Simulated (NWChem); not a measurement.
Species: C$_{5}$H$_{8}$; SMILES C=C=C(C)C

Computed with NWChem. Pople sets run with spherical d functions. Coordinates come from a PBE0/def2-SVP optimisation. Not confirmed as a minimum by frequencies. Field at 589 nm.

For level B3LYP/def2-SVP:

- isotropic polarisability (bohr³) = 60.3

Task: How do the values read with level B3LYP/6-31G* instead?

Result: 
* **isotropic polarisability (bohr³)**: 57.0
